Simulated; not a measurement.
This script for a single point in a Gaussian basis of GeH3O2, SMILES [OH][GeH][OH] with the program through its Python package holds a mistake.

`energy.py`
```python
"""Single point of GeH3O2 in a Gaussian basis."""

import logging
import sys

import dft as az
import numpy as np

logging.basicConfig(stream=sys.stdout, format="[%(levelname)s] %(message)s")
log = logging.getLogger("geh3o2")
log.setLevel(logging.INFO)

molecule = (
    az.Crystal.molecule()
    .atom("O", (-1.171, -0.7651, -0.2295))
    .atom("Ge", (0.3019, 0.2009, -0.3847))
    .atom("O", (1.099, 0.2414, 1.1885))
    .atom("H", (-1.5301, -0.6953, -1.1572))
    .atom("H", (-0.0067, 1.6458, -0.8527))
    .atom("H", (-1.171, -0.7651, -0.2295))
)

base = (
    molecule.calculation()
    .basis(gaussian="6-31G*")
    .functional("lc_wpbe")
    .spin("collinear", total=1)
    .forces()
)
trace = []
outcome = base.session().plan().execute(on_event=trace.append)
report = outcome.report
for event in trace:
    if event["event"] == "mean_field_evaluation" and event["data"]["evaluation"] <= 25:
        log.info("pass {evaluation:3d}  E = {energy_ev:.6f} eV  gradient {gradient_ev:.1e}".format(**event["data"]))

log.info("reference energy %16.6f eV" % report["reference_energy_ev"])
log.info("total energy     %16.6f eV" % report["free_energy_ev"])
print("occupied orbitals outside the frozen core (up, down):", report["n_occupied"], " frozen:", report["n_frozen"], " virtual:", report["n_virtual"])

symbols = [site.symbol for site in molecule.cartesian_sites]
forces = np.array(report["forces_ev_ang"])
print("largest force", round(float(np.linalg.norm(forces, axis=1).max()), 4), "eV/A, rms", round(float(np.sqrt((forces ** 2).mean())), 4))

charges = report["charge_distribution"]
dipole = np.array(charges["dipole_moment_e_ang"]) * 4.803205
log.info("dipole (D): {:.3f} {:.3f} {:.3f}, length {:.3f}".format(*dipole, np.linalg.norm(dipole)))
log.info("atom  Mulliken   Lowdin")
for symbol, m, l in zip(symbols, charges["mulliken_charges_e"], charges["lowdin_charges_e"]):
    log.info(f"{symbol:4s} {m:9.3f} {l:8.3f}")
```

```console
$ python energy.py
Traceback (most recent call last):
  File "energy.py", line 31, in <module>
    outcome = base.session().plan().execute(on_event=trace.append)
              ~~~~~~~~~~~~^^
  ...
dft.GaussianBasisError: two nuclei lie on one point
$ echo $?
1
```
(Library frames cut from the traceback.)

What is wrong, and how is it mended?

Mended:

```diff
--- before
+++ after
@@ -19,3 +19,3 @@
     .atom("H", (-0.0067, 1.6458, -0.8527))
-    .atom("H", (-1.171, -0.7651, -0.2295))
+    .atom("H", (1.3489, -0.6918, 1.3895))
 )
```

The mended script runs so:

```console
$ python energy.py
[INFO] pass   1  E = -60636.387576 eV  gradient 4.4e+01
[INFO] pass   2  E = -60633.951164 eV  gradient 5.3e+01
[INFO] pass   3  E = -60643.047555 eV  gradient 2.3e+00
[INFO] pass   4  E = -60643.088073 eV  gradient 1.5e+00
[INFO] pass   5  E = -60643.097370 eV  gradient 4.6e-01
[INFO] pass   6  E = -60643.100816 eV  gradient 1.7e-01
[INFO] pass   7  E = -60643.097735 eV  gradient 1.7e-01
[INFO] pass   8  E = -60643.098512 eV  gradient 9.8e-02
[INFO] pass   9  E = -60643.074664 eV  gradient 1.2e-01
[INFO] pass  10  E = -60643.074772 eV  gradient 4.8e-02
[INFO] pass  11  E = -60643.074806 eV  gradient 1.3e-02
[INFO] pass  12  E = -60643.074810 eV  gradient 4.3e-03
[INFO] pass  13  E = -60643.074811 eV  gradient 1.2e-03
[INFO] pass  14  E = -60643.074811 eV  gradient 1.2e-03
[INFO] pass  15  E = -60643.074811 eV  gradient 4.4e-04
[INFO] pass  16  E = -60643.074811 eV  gradient 1.7e-04
[INFO] pass  17  E = -60643.074811 eV  gradient 7.6e-05
[INFO] pass  18  E = -60643.074811 eV  gradient 7.7e-05
[INFO] reference energy    -60643.074811 eV
[INFO] total energy        -60643.074811 eV
occupied orbitals outside the frozen core (up, down): [26, 25]  frozen: 0  virtual: [45, 46]
largest force 1.5988 eV/A, rms 0.6258
[INFO] dipole (D): 0.103 -0.583 -2.010, length 2.095
[INFO] atom  Mulliken   Lowdin
[INFO] O       -0.651   -0.297
[INFO] Ge       0.450   -0.034
[INFO] O       -0.665   -0.290
[INFO] H        0.417    0.306
[INFO] H        0.020    0.005
[INFO] H        0.428    0.311
```

Caveats:
- Total energies depend on the basis set; only differences at equal settings carry meaning.
- The geometry is a force-field or estimated start, not a minimum of this method, and the basis set is short of its limit.
- The species is open-shell (spin multiplicity 2).
- The Löwdin charges here are taken after orthogonalising the functions within each atom; they differ from plain Löwdin charges, and their signs can be unphysical.
- Early passes use coarser integrals and grids, so their energies can't be compared with the last.
- Run time: 4.4 s on 1 thread of Arm Neoverse V1 (shared host), peak memory 0.22 GiB.

(Lines on the test bed's own set-up are left out of the output.)
